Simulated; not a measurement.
# InHgF2: one candidate of a structure search, part 2 of 4

Aim: relax a trial structure of InHgF2 and see where it ends.

DFT PBE, scalar-relativistic, plane waves, PAW. Earlier steps stand in the parts before.

## 3. A loose first relaxation

Input file input.yaml:

```yaml
crystal:
  lattice:
    - [4.31974778, 0.0, 0.0]
    - [0.0, 4.31974778, 0.0]
    - [0.0, 0.0, 3.614847]
  atoms:
    - { symbol: In, position: [0.0, 0.0, 0.0] }
    - { symbol: Hg, position: [0.5, 0.5, 0.5] }
    - { symbol: F, position: [0.5, 0.0, 0.0] }
    - { symbol: F, position: [0.0, 0.5, 0.0] }
basis:
  ecutwfc: 420
kpoints:
  mp_grid: { grid: [4, 4, 6] }
hamiltonian:
  xc: pbe
scf:
  occupations: { method: gaussian, width: 0.1 }
  lower_state_search: "off"
output:
  forces: true
  stress: true
  eigenvalues: true
relax:
  adjacent_minimum: "off"
  f_tol: 0.04
  max_steps: 70
  cell: { stress_tol: 0.4 }
```

Command:

```
$ dft run input.yaml --threads 1 --pin off --max-ram 2048MiB --backend cpu --events-out ev --progress --plain --runs-dir out
```

Log:

```text
Warning: RAYON_NUM_THREADS=1 ignored (pool sized by the plan → 1); use --threads N
Engine: dft, aarch64-unknown-linux-gnu
Pseudopotentials: kind: paw
Pseudopotential: In, paw, valence charge 13, recommended cutoff 420 eV (normal), In.paw
Pseudopotential: Hg, paw, valence charge 20, recommended cutoff 420 eV (normal), Hg.paw
Pseudopotential: F, paw, valence charge 7, recommended cutoff 420 eV (normal), F.paw
Functional definition: PBE
  parameter kappa = 0.804
  parameter beta = 0.06672455060314922
  exchange = pbe_x(kappa = kappa, mu = beta*pi^2/3)
  correlation = pbe_c(beta = beta)
Crystal: 4 atoms, lattice volume = 67.454 Å³
Basis set: ecut = 420 eV, 1317 PW (Γ), exchange–correlation on 60×60×50 points (8 copies of the dense FFT grid, shifted against one another)
Bands: 29, of which v1, the nominal top of the filled ones, is band 24 counted from 1 (23 counted from 0)
Symmetry: 16 space group operations
Space group: P4/mmm (ITA 123), of the structure as read, at distance tolerance 4.1e-5 Å
k-points: 24 of 96
Non-local potential: In, projectors of the file, l = 0: 2, l = 1: 2, l = 2: 2, l = 3: 2
Non-local potential: Hg, projectors of the file, l = 0: 3, l = 1: 2, l = 2: 2, l = 3: 1
Non-local potential: F, projectors of the file, l = 0: 2, l = 1: 2, l = 2: 1
PAW form: soft (Blöchl's): semilocal exchange-correlation on the pseudo side does not see the compensation charge
PAW one-centre angular grid: In, 590 points (default); XC on 64 Gauss nodes
PAW one-centre angular grid: Hg, 590 points (default); XC on 64 Gauss nodes
PAW one-centre angular grid: F, 110 points (default); XC on 64 Gauss nodes
Initial density: superposition of atomic densities (neutral atoms: chi_scale 0, normalization atom), corrected by the library's trained network
Initial wavefunctions: pseudopotential atomic-orbital guess
Functional: x = pbe(κ = 0.804, μ = 0.2195149727645171), c = pbe(β = 0.06672455060314922)
SCF iter   1: F=—  HF=-21026.869516 eV  |F-HF|=—  |Δ(HF+E_count)|=         —  Δρ=5.07e-3  dr2=8.91e-3  ethr=1.77e-3  ⟨swp⟩=6.1  Hψ=2727  notcnv=0
preconditioner: auto → Kerker (q_TF=auto, 2.569 Å⁻¹)  [metal: Δε(μ)=0.043 eV  Ē_g=14.977 eV  σ=0.100 eV  W_gap=0.24  n_scr=18 (ndim 8)  ℏωp=28.2 eV  f_vac=0.006  D(μ)=2.36/eV (n_scr^D=18)]
SCF iter   2: F=—  HF=-21026.869145 eV  |F-HF|=—  |Δ(HF+E_count)|=   3.71e-4  Δρ=2.58e-3  dr2=2.56e-3  ethr=1.90e-5  ⟨swp⟩=2.0  Hψ=1154  notcnv=0
SCF iter   3: F=—  HF=-21026.868753 eV  |F-HF|=—  |Δ(HF+E_count)|=   3.92e-4  Δρ=9.08e-4  dr2=7.90e-4  ethr=5.44e-6  ⟨swp⟩=2.0  Hψ=1137  notcnv=0
SCF iter   4: F=—  HF=-21026.868590 eV  |F-HF|=—  |Δ(HF+E_count)|=   1.62e-4  Δρ=3.48e-4  dr2=9.22e-5  ethr=1.68e-6  ⟨swp⟩=2.3  Hψ=1001  notcnv=0
SCF iter   5: F=—  HF=-21026.868276 eV  |F-HF|=—  |Δ(HF+E_count)|=   3.14e-4  Δρ=8.63e-5  dr2=4.23e-6  ethr=1.96e-7  ⟨swp⟩=2.3  Hψ=1038  notcnv=0
SCF iter   6: F=—  HF=-21026.868277 eV  |F-HF|=—  |Δ(HF+E_count)|=   1.10e-6  Δρ=2.26e-5  dr2=3.44e-7  ethr=9.01e-9  ⟨swp⟩=2.2  Hψ=969  notcnv=0
SCF iter   7: F=-21026.868278 eV  HF=-21026.868278 eV  |F-HF|=2.03e-8  |Δ(HF+E_count)|=   3.24e-7  Δρ=6.93e-6  dr2=3.26e-8  ethr=2.13e-10  ⟨swp⟩=8.7  Hψ=2925  notcnv=0
SCF 1 converged in 7 iterations: F = -21026.868278 eV  dr2 = 3.26e-8
relax step   1: F+E_penalty+E_count = -21026.86827776 eV  Δ(F+E_penalty+E_count) = +0.000e0 eV  max|allowed force component| = 2.445e-29 eV/Å  Δτ_max = 0.0000 Å  P = +12.507 GPa  Ω = 67.454 Å³  (7 SCF iters, dr2 threshold 1.00e-7 eV, accepted)
Crystal: 4 atoms, lattice volume = 75.657 Å³
Basis set: ecut = 420 eV, 1509 PW (Γ), exchange–correlation on 60×60×50 points (8 copies of the dense FFT grid, shifted against one another)
Initial density: handed on by an earlier stage of this run
Initial wavefunctions: those handed on with the density
iter 1 solved again at ethr=2.70e-4 eV; its pass at ethr=3.10e-3 eV (dr2=1.27e-1 eV) is discarded
SCF iter   1: F=—  HF=-21027.274042 eV  |F-HF|=—  |Δ(HF+E_count)|=         —  Δρ=1.03e-2  dr2=1.27e-1  ethr=2.70e-4  ⟨swp⟩=1.0  Hψ=3861  notcnv=0
preconditioner: auto → LDOS  [metal: Δε(μ)=0.066 eV  Ē_g=14.344 eV  σ=0.100 eV  W_gap=0.36  n_scr=18 (ndim 8)  ℏωp=26.7 eV  f_vac=0.013  D(μ)=2.27/eV (n_scr^D=18)  β→1.0]
SCF iter   2: F=—  HF=-21027.237188 eV  |F-HF|=—  |Δ(HF+E_count)|=   3.69e-2  Δρ=6.55e-3  dr2=2.71e-2  ethr=2.70e-4  ⟨swp⟩=2.0  Hψ=1248  notcnv=0
SCF iter   3: F=—  HF=-21027.235063 eV  |F-HF|=—  |Δ(HF+E_count)|=   2.13e-3  Δρ=3.63e-3  dr2=1.09e-2  ethr=5.76e-5  ⟨swp⟩=2.0  Hψ=1443  notcnv=0  defer=2
SCF iter   4: F=—  HF=-21027.230939 eV  |F-HF|=—  |Δ(HF+E_count)|=   4.12e-3  Δρ=7.34e-4  dr2=3.24e-4  ethr=2.32e-5  ⟨swp⟩=2.2  Hψ=1208  notcnv=0  defer=3
SCF iter   5: F=—  HF=-21027.231254 eV  |F-HF|=—  |Δ(HF+E_count)|=   3.15e-4  Δρ=2.54e-4  dr2=3.34e-5  ethr=6.90e-7  ⟨swp⟩=2.0  Hψ=1208  notcnv=0  defer=3
SCF iter   6: F=—  HF=-21027.231248 eV  |F-HF|=—  |Δ(HF+E_count)|=   6.61e-6  Δρ=6.75e-5  dr2=8.11e-6  ethr=7.10e-8  ⟨swp⟩=2.0  Hψ=1182  notcnv=0  defer=3
SCF iter   7: F=—  HF=-21027.231246 eV  |F-HF|=—  |Δ(HF+E_count)|=   1.23e-6  Δρ=3.04e-5  dr2=1.44e-6  ethr=1.73e-8  ⟨swp⟩=2.5  Hψ=1004  notcnv=0  defer=3
SCF iter   8: F=-21027.231246 eV  HF=-21027.231246 eV  |F-HF|=5.20e-8  |Δ(HF+E_count)|=   3.97e-7  Δρ=8.65e-6  dr2=7.75e-8  ethr=8.51e-10  ⟨swp⟩=8.5  Hψ=3010  notcnv=0
SCF 2 converged in 8 iterations: F = -21027.231246 eV  dr2 = 7.75e-8
relax step   2: F+E_penalty+E_count = -21027.23124595 eV  Δ(F+E_penalty+E_count) = -3.630e-1 eV  max|allowed force component| = 4.832e-30 eV/Å  Δτ_max = 0.0000 Å  P = +3.583 GPa  Ω = 75.657 Å³  energy of the carried Pulay correction = -2.014e-2 eV  (8 SCF iters, dr2 threshold 4.00e-7 eV, accepted)
Crystal: 4 atoms, lattice volume = 80.221 Å³
Basis set: ecut = 420 eV, 1557 PW (Γ), exchange–correlation on 60×60×50 points (8 copies of the dense FFT grid, shifted against one another)
iter 1 solved again at ethr=7.57e-5 eV; its pass at ethr=3.10e-3 eV (dr2=3.56e-2 eV) is discarded
SCF iter   1: F=—  HF=-21027.289860 eV  |F-HF|=—  |Δ(HF+E_count)|=         —  Δρ=5.71e-3  dr2=3.55e-2  ethr=7.57e-5  ⟨swp⟩=1.1  Hψ=3483  notcnv=0
preconditioner: auto → LDOS  [insulator: Δε(μ)=0.104 eV  Ē_g=14.060 eV  σ=0.100 eV  W_gap=0.51  n_scr=18 (ndim 8)  ℏωp=25.9 eV  f_vac=0.030  D(μ)=2.24/eV (n_scr^D=18)  ε∞_Penn≈4.4  β→1.0]
SCF iter   2: F=—  HF=-21027.279880 eV  |F-HF|=—  |Δ(HF+E_count)|=   9.98e-3  Δρ=2.83e-3  dr2=5.25e-3  ethr=7.55e-5  ⟨swp⟩=2.3  Hψ=1124  notcnv=0
SCF iter   3: F=—  HF=-21027.279648 eV  |F-HF|=—  |Δ(HF+E_count)|=   2.32e-4  Δρ=1.70e-3  dr2=2.44e-3  ethr=1.12e-5  ⟨swp⟩=2.0  Hψ=1254  notcnv=0
SCF iter   4: F=—  HF=-21027.278741 eV  |F-HF|=—  |Δ(HF+E_count)|=   9.07e-4  Δρ=3.57e-4  dr2=5.94e-5  ethr=5.20e-6  ⟨swp⟩=2.0  Hψ=1250  notcnv=0
SCF iter   5: F=—  HF=-21027.279402 eV  |F-HF|=—  |Δ(HF+E_count)|=   6.61e-4  Δρ=9.91e-5  dr2=8.79e-6  ethr=1.26e-7  ⟨swp⟩=2.0  Hψ=1347  notcnv=0
SCF iter   6: F=—  HF=-21027.279400 eV  |F-HF|=—  |Δ(HF+E_count)|=   1.89e-6  Δρ=3.03e-5  dr2=1.12e-6  ethr=1.87e-8  ⟨swp⟩=2.0  Hψ=1010  notcnv=0
SCF iter   7: F=-21027.279400 eV  HF=-21027.279400 eV  |F-HF|=1.58e-7  |Δ(HF+E_count)|=   1.52e-8  Δρ=1.04e-5  dr2=1.88e-7  ethr=8.51e-10  ⟨swp⟩=6.6  Hψ=2852  notcnv=0
SCF 3 converged in 7 iterations: F = -21027.279400 eV  dr2 = 1.88e-7
relax step   3: F+E_penalty+E_count = -21027.27940003 eV  Δ(F+E_penalty+E_count) = -4.815e-2 eV  max|allowed force component| = 2.554e-29 eV/Å  Δτ_max = 0.0000 Å  P = +0.270 GPa  Ω = 80.221 Å³  energy of the carried Pulay correction = -3.043e-2 eV  (7 SCF iters, dr2 threshold 4.00e-7 eV, accepted)
[... from here on, the SCF cycles and remarks between the steps are left out ...]
relax step   4: F+E_penalty+E_count = -21027.28299765 eV  Δ(F+E_penalty+E_count) = -3.598e-3 eV  max|allowed force component| = 6.148e-29 eV/Å  Δτ_max = 0.0000 Å  P = -0.417 GPa  Ω = 81.536 Å³  energy of the carried Pulay correction = -3.332e-2 eV  (7 SCF iters, dr2 threshold 4.00e-7 eV, accepted)
relax step   5: F+E_penalty+E_count = -21027.28644380 eV  Δ(F+E_penalty+E_count) = -3.446e-3 eV  max|allowed force component| = 9.368e-30 eV/Å  Δτ_max = 0.0000 Å  P = +0.135 GPa  Ω = 81.220 Å³  energy of the carried Pulay correction = -3.270e-2 eV  (6 SCF iters, dr2 threshold 4.00e-7 eV, accepted)
relax step   6: F+E_penalty+E_count = -21027.41432379 eV  Δ(F+E_penalty+E_count) = -1.279e-1 eV  max|allowed force component| = 1.095e-29 eV/Å  Δτ_max = 0.0000 Å  P = +2.344 GPa  Ω = 81.220 Å³  stress off target by 3.82e0 GPa  SCF on the basis re-selected at this cell (its energy is not comparable with the rows above)  (7 SCF iters)
relax step   7: F+E_penalty+E_count = -21027.48445531 eV  Δ(F+E_penalty+E_count) = -7.013e-2 eV  max|allowed force component| = 2.514e-29 eV/Å  Δτ_max = 0.0000 Å  P = +1.632 GPa  Ω = 84.494 Å³  energy of the carried Pulay correction = -8.479e-3 eV  (7 SCF iters, dr2 threshold 4.00e-7 eV, accepted)
relax step   8: F+E_penalty+E_count = -21027.53337122 eV  Δ(F+E_penalty+E_count) = -4.892e-2 eV  max|allowed force component| = 1.134e-29 eV/Å  Δτ_max = 0.0000 Å  P = +0.918 GPa  Ω = 87.829 Å³  energy of the carried Pulay correction = -2.022e-2 eV  (7 SCF iters, dr2 threshold 4.00e-7 eV, accepted)
relax step   9: F+E_penalty+E_count = -21027.55162461 eV  Δ(F+E_penalty+E_count) = -1.825e-2 eV  max|allowed force component| = 7.987e-30 eV/Å  Δτ_max = 0.0000 Å  P = +0.167 GPa  Ω = 90.958 Å³  energy of the carried Pulay correction = -3.467e-2 eV  (8 SCF iters, dr2 threshold 4.00e-7 eV, accepted)
relax step  10: F+E_penalty+E_count = -21027.54943469 eV  Δ(F+E_penalty+E_count) = +2.190e-3 eV  max|allowed force component| = 8.677e-30 eV/Å  Δτ_max = 0.0000 Å  P = -0.072 GPa  Ω = 91.667 Å³  energy of the carried Pulay correction = -3.814e-2 eV  (6 SCF iters, dr2 threshold 4.00e-7 eV, accepted)
relax step  11: F+E_penalty+E_count = -21027.65854891 eV  Δ(F+E_penalty+E_count) = -1.091e-1 eV  max|allowed force component| = 3.678e-29 eV/Å  Δτ_max = 0.0000 Å  P = +1.053 GPa  Ω = 91.667 Å³  stress off target by 2.97e0 GPa  SCF on the basis re-selected at this cell (its energy is not comparable with the rows above)  (9 SCF iters)
relax step  12: F+E_penalty+E_count = -21027.71047762 eV  Δ(F+E_penalty+E_count) = -5.193e-2 eV  max|allowed force component| = 9.220e-30 eV/Å  Δτ_max = 0.0000 Å  P = +1.504 GPa  Ω = 93.414 Å³  energy of the carried Pulay correction = -3.633e-3 eV  (7 SCF iters, dr2 threshold 4.00e-7 eV, accepted)
relax step  13: F+E_penalty+E_count = -21027.73832779 eV  Δ(F+E_penalty+E_count) = -2.785e-2 eV  max|allowed force component| = 1.109e-29 eV/Å  Δτ_max = 0.0000 Å  P = -0.060 GPa  Ω = 99.047 Å³  energy of the carried Pulay correction = -1.967e-2 eV  (7 SCF iters, dr2 threshold 4.00e-7 eV, accepted)
relax step  14: F+E_penalty+E_count = -21027.75495281 eV  Δ(F+E_penalty+E_count) = -1.663e-2 eV  max|allowed force component| = 9.516e-30 eV/Å  Δτ_max = 0.0000 Å  P = +0.098 GPa  Ω = 100.642 Å³  energy of the carried Pulay correction = -2.573e-2 eV  (6 SCF iters, dr2 threshold 4.00e-7 eV, accepted)
relax step  15: F+E_penalty+E_count = -21027.81703524 eV  Δ(F+E_penalty+E_count) = -6.208e-2 eV  max|allowed force component| = 1.099e-29 eV/Å  Δτ_max = 0.0000 Å  P = +0.616 GPa  Ω = 100.642 Å³  stress off target by 1.84e0 GPa  SCF on the basis re-selected at this cell (its energy is not comparable with the rows above)  (7 SCF iters)
relax step  16: F+E_penalty+E_count = -21027.84488367 eV  Δ(F+E_penalty+E_count) = -2.785e-2 eV  max|allowed force component| = 4.881e-30 eV/Å  Δτ_max = 0.0000 Å  P = +0.385 GPa  Ω = 103.820 Å³  energy of the carried Pulay correction = -6.249e-3 eV  (7 SCF iters, dr2 threshold 4.00e-7 eV, accepted)
relax step  17: F+E_penalty+E_count = -21027.85771565 eV  Δ(F+E_penalty+E_count) = -1.283e-2 eV  max|allowed force component| = 2.835e-29 eV/Å  Δτ_max = 0.0000 Å  P = +0.219 GPa  Ω = 106.730 Å³  energy of the carried Pulay correction = -1.350e-2 eV  (7 SCF iters, dr2 threshold 4.00e-7 eV, accepted)
relax step  18: F+E_penalty+E_count = -21027.85368668 eV  Δ(F+E_penalty+E_count) = +4.029e-3 eV  max|allowed force component| = 4.740e-30 eV/Å  Δτ_max = 0.0000 Å  P = -0.034 GPa  Ω = 109.504 Å³  energy of the carried Pulay correction = -2.204e-2 eV  (7 SCF iters, dr2 threshold 4.00e-7 eV, accepted)
relax step  19: F+E_penalty+E_count = -21027.89971354 eV  Δ(F+E_penalty+E_count) = -4.603e-2 eV  max|allowed force component| = 1.107e-29 eV/Å  Δτ_max = 0.0000 Å  P = +0.306 GPa  Ω = 109.504 Å³  stress off target by 9.23e-1 GPa  SCF on the basis re-selected at this cell (its energy is not comparable with the rows above)  (7 SCF iters)
relax step  20: F+E_penalty+E_count = -21027.91015445 eV  Δ(F+E_penalty+E_count) = -1.044e-2 eV  max|allowed force component| = 9.417e-30 eV/Å  Δτ_max = 0.0000 Å  P = +0.210 GPa  Ω = 112.773 Å³  energy of the carried Pulay correction = -5.928e-3 eV  (7 SCF iters, dr2 threshold 4.00e-7 eV, accepted)
relax step  21: F+E_penalty+E_count = -21027.91067213 eV  Δ(F+E_penalty+E_count) = -5.177e-4 eV  max|allowed force component| = 4.023e-29 eV/Å  Δτ_max = 0.0000 Å  P = +0.061 GPa  Ω = 116.096 Å³  energy of the carried Pulay correction = -1.355e-2 eV  (7 SCF iters, dr2 threshold 4.00e-7 eV, accepted)
relax step  22: F+E_penalty+E_count = -21027.90755106 eV  Δ(F+E_penalty+E_count) = +3.121e-3 eV  max|allowed force component| = 2.514e-30 eV/Å  Δτ_max = 0.0000 Å  P = -0.011 GPa  Ω = 117.482 Å³  energy of the carried Pulay correction = -1.727e-2 eV  (8 SCF iters, accepted)
relax step  23: F+E_penalty+E_count = -21027.93638692 eV  Δ(F+E_penalty+E_count) = -2.884e-2 eV  max|allowed force component| = 2.842e-29 eV/Å  Δτ_max = 0.0000 Å  P = +0.170 GPa  Ω = 117.482 Å³  stress off target by 5.46e-1 GPa  SCF on the basis re-selected at this cell (its energy is not comparable with the rows above)  (7 SCF iters)
relax step  24: F+E_penalty+E_count = -21027.94000188 eV  Δ(F+E_penalty+E_count) = -3.615e-3 eV  max|allowed force component| = 7.870e-29 eV/Å  Δτ_max = 0.0000 Å  P = +0.108 GPa  Ω = 120.854 Å³  energy of the carried Pulay correction = -5.838e-3 eV  (7 SCF iters, dr2 threshold 4.00e-7 eV, accepted)
relax step  25: F+E_penalty+E_count = -21027.93638261 eV  Δ(F+E_penalty+E_count) = +3.619e-3 eV  max|allowed force component| = 2.514e-30 eV/Å  Δτ_max = 0.0000 Å  P = -0.001 GPa  Ω = 124.191 Å³  energy of the carried Pulay correction = -1.303e-2 eV  (9 SCF iters, accepted)
iter 1 solved again at ethr=3.84e-7 eV; its pass at ethr=3.10e-3 eV (dr2=1.80e-4 eV) is discarded
SCF iter   1: F=—  HF=-21027.952966 eV  |F-HF|=—  |Δ(HF+E_count)|=         —  Δρ=6.56e-4  dr2=7.88e-5  ethr=3.84e-7  ⟨swp⟩=3.0  Hψ=4524  notcnv=0
preconditioner: auto → LDOS  [metal: Δε(μ)=0.052 eV  Ē_g=13.301 eV  σ=0.100 eV  W_gap=0.28  n_scr=28 (ndim 8)  ℏωp=20.8 eV  f_vac=0.307  D(μ)=1.88/eV (n_scr^D=6)  β→1.0]
SCF iter   2: F=—  HF=-21027.955748 eV  |F-HF|=—  |Δ(HF+E_count)|=   2.78e-3  Δρ=1.64e-4  dr2=1.35e-5  ethr=1.68e-7  ⟨swp⟩=2.0  Hψ=1166  notcnv=0
SCF iter   3: F=—  HF=-21027.955761 eV  |F-HF|=—  |Δ(HF+E_count)|=   1.27e-5  Δρ=2.84e-5  dr2=4.68e-7  ethr=2.88e-8  ⟨swp⟩=2.0  Hψ=1164  notcnv=0
SCF iter   4: F=—  HF=-21027.955756 eV  |F-HF|=—  |Δ(HF+E_count)|=   4.65e-6  Δρ=8.07e-6  dr2=7.68e-8  ethr=9.95e-10  ⟨swp⟩=2.0  Hψ=1237  notcnv=0
SCF iter   5: F=—  HF=-21027.955756 eV  |F-HF|=—  |Δ(HF+E_count)|=   9.54e-9  Δρ=1.89e-6  dr2=8.39e-9  ethr=1.63e-10  ⟨swp⟩=2.0  Hψ=1227  notcnv=0
SCF iter   6: F=-21027.955756 eV  HF=-21027.955756 eV  |F-HF|=1.78e-9  |Δ(HF+E_count)|=  2.84e-10  Δρ=7.37e-7  dr2=2.21e-9  ethr=5.45e-12  ⟨swp⟩=4.4  Hψ=2317  notcnv=0
SCF 26 converged in 6 iterations: F = -21027.955756 eV  dr2 = 2.21e-9
relax step  26: F+E_penalty+E_count = -21027.95575633 eV  Δ(F+E_penalty+E_count) = -1.937e-2 eV  max|allowed force component| = 9.466e-30 eV/Å  Δτ_max = 0.0000 Å  P = +0.106 GPa  Ω = 124.191 Å³  stress off target by 3.63e-1 GPa  SCF on the basis re-selected at this cell (its energy is not comparable with the rows above)  (6 SCF iters)
basis re-selected at this cell: Δ(F+E_penalty+E_count) = -1.937e-2 eV, ΔP = +0.107 GPa vs the last step (what re-selecting the basis moved, of the pressure what is left beyond the Pulay correction that the steps carried, after the strain that the cell walked since its last selection, with what the two solves' SCF thresholds leave and, on support functions, any second-order correction that the steps lacked; it is no measure of the basis error at this ecutwfc). This SCF's stress stands 3.63e-1 GPa from its target on what of the cell is left free (relax.cell.stress_tol is 4.00e-1 GPa) and its largest allowed force component is 9.47e-30 eV/Å (relax.f_tol is 4.00e-2 eV/Å): within both
SCF converged after 6 iterations
Free energy (F): -21027.955756 eV
Harris-Foulkes:  -21027.955756 eV  (|F-HF|=1.78e-9)
Internal energy: -21027.946321 eV  (E = F + TS)
E sigma→0 (E₀):  -21027.951039 eV
Entropy (-TS):   -0.009435 eV (-2.359 meV/atom)
Fermi energy:    3.279847 eV
--- Per-component energies (eV) ---
  E_band       = -799.285244
  E_kinetic    = 1257.637400
  E_local      = -6784.683476  (includes V_loc(G=0)·N_el)
  E_nonlocal   = 588.465242
  E_hartree    = 2791.544661
  E_xc         = -592.731368
  E_vxc        = -562.097033  (∫ρ·V_xc dr)
  E_paw        = -14502.482494  (= ΣΔE_a)
  E_vpaw       = -881.700373  (= ΣTr[D̂ρ^β])
  E_aug_tail   = 0.005018  (compensation charges beyond the density's cutoff)
  E_ewald      = -3785.701305
  E_smearing   = -0.009435  (= −TS)
  E_closure    = -0.000000  (closes the sum)
  Σ components = -21027.955756   (vs F -21027.955756, Δ=0.00e0)
--- Forces (eV/Å), atoms counted from 1 ---
  atom   1  In     0.00000000     0.00000000     0.00000000
  atom   2  Hg     0.00000000    -0.00000000     0.00000000
  atom   3  F      0.00000000     0.00000000     0.00000000
  atom   4  F      0.00000000     0.00000000     0.00000000
  max |Σ_I F_I| component: 2.21e-29 eV/Å
--- Stress (GPa, compression-positive) ---
       -0.021924       0.000000       0.000000
        0.000000      -0.021924       0.000000
        0.000000       0.000000       0.362967
  P = ⅓ Tr σ = 0.1064 GPa (1.064 kbar)
--- Band table (eV; the first three rows and the last of 24) ---
  k-point 0: bands = ["-110.2469", "-58.7111", "-58.7111", "-58.6815", "-20.1289", "-19.9467", "-11.0629", "-11.0629", "-11.0266", "-10.8758", "-10.5080", "-2.9049", "-2.9049", "-2.2546", "-2.1518", "-2.1134", "-2.0969", "-2.0969", "-1.5598", "-0.9132", "-0.7966", "-0.7966", "-0.2117", "1.9041", "5.5886", "8.9926", "8.9926", "9.6841", "10.5521"]
  k-point 1: bands = ["-110.2469", "-58.7111", "-58.7111", "-58.6815", "-20.1289", "-19.9467", "-11.0629", "-11.0629", "-11.0265", "-10.8758", "-10.5080", "-2.9062", "-2.9062", "-2.2564", "-2.1530", "-2.1134", "-2.0961", "-2.0961", "-1.6082", "-0.9114", "-0.7947", "-0.7947", "-0.0752", "1.7553", "5.7920", "9.0109", "9.0109", "9.0406", "10.7590"]
  k-point 2: bands = ["-110.2469", "-58.7111", "-58.7111", "-58.6815", "-20.1289", "-19.9467", "-11.0629", "-11.0629", "-11.0263", "-10.8758", "-10.5080", "-2.9089", "-2.9089", "-2.2600", "-2.1560", "-2.1134", "-2.0947", "-2.0947", "-1.6900", "-0.9066", "-0.7914", "-0.7914", "0.2450", "1.4080", "6.3310", "8.0293", "9.0502", "9.0502", "11.3283"]
  k-point 23: bands = ["-110.2469", "-58.7112", "-58.7112", "-58.6815", "-19.9026", "-19.9026", "-11.2803", "-11.2673", "-11.0916", "-11.0916", "-10.9354", "-4.5016", "-2.2241", "-2.1437", "-2.1437", "-2.0618", "-2.0482", "-1.3933", "-1.0022", "-1.0022", "-0.8096", "-0.3688", "1.6601", "5.2101", "5.7180", "6.2579", "6.2579", "8.2049", "8.3443"]
--- Relaxed structure (20 steps of the walk, 20 accepted, 6 SCFs on fresh bases) ---
  F+E_penalty+E_count = -21027.95575633 eV   max|allowed force component| = 9.466e-30 eV/Å   (the final SCF, on the basis selected at the relaxed cell)
  cell:  # Å, volume = 124.1912 Å³
    - [4.377177460120737, -2.9379055451051265e-34, 0.0]
    - [5.237135971709139e-34, 4.377177460120737, 0.0]
    - [0.0, 0.0, 6.481903133433485]
  atoms:
    - { symbol: In, position: [-1.325816329998438e-35, -9.923914957495572e-37, 0.0] }
    - { symbol: Hg, position: [0.5, 0.5, 0.49999999999999994] }
    - { symbol: F, position: [0.5, 1.098858861017629e-36, 0.0] }
    - { symbol: F, position: [7.101934513069777e-36, 0.5, 0.0] }
```

Run time: 87 s. Hardware: 1 thread of Arm Neoverse V2, shared host; peak memory 0.41 GiB.

The steps of the relaxation:

```csv
step,E - E(step 1) (eV/cell),largest force component (eV/Å),pressure (GPa),volume (Å³)
1,0.0000,0.0000,12.51,67.45
2,-0.3630,0.0000,3.58,75.66
3,-0.4111,0.0000,0.27,80.22
4,-0.4147,0.0000,-0.42,81.54
5,-0.4182,0.0000,0.14,81.22
6,-0.5460,0.0000,2.34,81.22
7,-0.6162,0.0000,1.63,84.49
8,-0.6651,0.0000,0.92,87.83
9,-0.6833,0.0000,0.17,90.96
10,-0.6812,0.0000,-0.07,91.67
11,-0.7903,0.0000,1.05,91.67
12,-0.8422,0.0000,1.50,93.41
13,-0.8700,0.0000,-0.06,99.05
14,-0.8867,0.0000,0.10,100.64
15,-0.9488,0.0000,0.62,100.64
16,-0.9766,0.0000,0.39,103.82
17,-0.9894,0.0000,0.22,106.73
18,-0.9854,0.0000,-0.03,109.50
19,-1.0314,0.0000,0.31,109.50
20,-1.0419,0.0000,0.21,112.77
21,-1.0424,0.0000,0.06,116.10
22,-1.0393,0.0000,-0.01,117.48
23,-1.0681,0.0000,0.17,117.48
24,-1.0717,0.0000,0.11,120.85
25,-1.0681,0.0000,0.00,124.19
26,-1.0875,0.0000,0.11,124.19
```

Step 1 is the start. Steps 6, 11, 15, 19, 23, 26 each repeat the geometry before them on a plane-wave basis chosen anew, so the energy can jump there without any move. The walk judges its steps with a correction for the finite basis (Pulay term) that this column leaves out, so accepted steps can climb here and lower ones be refused.

|  | before | after | change |
| --- | --- | --- | --- |
| a (Å) | 4.320 | 4.377 | +1.3 % |
| b (Å) | 4.320 | 4.377 | +1.3 % |
| c (Å) | 3.615 | 6.482 | +79.3 % |
| volume (Å³/atom) | 16.86 | 31.05 | +84.1 % |
| shortest distance (Å) | 2.160 | 2.189 | +1.3 % |
| space group (0.01 Å) | P4/mmm | P4/mmm | same |

The end holds layers, chains or molecules that no bond joins, and this functional has no dispersion term, so the space between them comes out too large.

Forces and stress were held to the start's 16 operations: a distortion of lower symmetry was not tested.

[end of part 2 of 4]
